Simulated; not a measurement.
What does this script print? It uses the program's Python interface.

`c2h6alclo_ip.py`
```python
"""Vertical ionisation energy of C2H6AlClO."""

import dft as az

params = {
    "basis": "def2-SVP",
    "level": "mp2",
}


def total_energy(molecule, charge=0, unpaired=0):
    calc = molecule.calculation().basis(gaussian=params["basis"]).correlation(params["level"])
    if charge:
        calc = calc.charge(charge)
    if unpaired:
        calc = calc.spin("collinear", total=unpaired)
    report = calc.run(threads=1, backend="cpu").report
    if report["published_state_doubts"]:
        print("  doubts:", report["published_state_doubts"])
    return report["free_energy_ev"]


def main() -> None:
    geometry_ang = [
        ("C", [0.3363, -0.7924, 1.6397]),
        ("C", [-0.2226, 0.0075, 0.4094]),
        ("O", [0.4975, -0.3716, -0.7295]),
        ("Al", [0.0032, 0.5536, -2.2163]),
        ("Cl", [0.7962, 2.5052, -2.7378]),
        ("H", [-0.2973, -0.4365, 2.5232]),
        ("H", [0.2027, -1.8389, 1.4729]),
        ("H", [1.3977, -0.4953, 1.7969]),
        ("H", [-1.2924, -0.2202, 0.3142]),
        ("H", [-0.1025, 1.1021, 0.6328]),
        ("H", [-1.2534, -0.0706, -3.085]),
    ]
    mol = az.Crystal.molecule()
    for symbol, xyz in geometry_ang:
        mol = mol.atom(symbol, xyz)

    # total-energy differences at one geometry
    parent = total_energy(mol, 0, 0)
    cation = total_energy(mol, 1, 1)
    print(f"E(N)   = {parent:.5f} eV")
    print(f"E(N-1) = {cation:.5f} eV  (1 unpaired)")
    print(f"vertical ionisation energy {cation - parent:.3f} eV")


if __name__ == "__main__":
    main()
```

`python c2h6alclo_ip.py` gives:
```text
E(N)   = -23291.10188 eV
E(N-1) = -23280.65279 eV  (1 unpaired)
vertical ionisation energy 10.449 eV
```

At this unrelaxed geometry removing an electron costs 10.45 eV.

Notes:
- Total energies depend on the basis set; only differences at equal settings carry meaning.
- The geometry is a force-field or estimated start, not a minimum of this method, and the basis set is short of its limit. All parts are taken at fixed geometry, without zero-point energy. At an unrelaxed start these energies can be a whole eV from those at the minimum, and a small affinity can change sign.
- The whole script took 14 s on 1 thread of Arm Neoverse V2, on a shared host, peak memory 0.34 GiB.
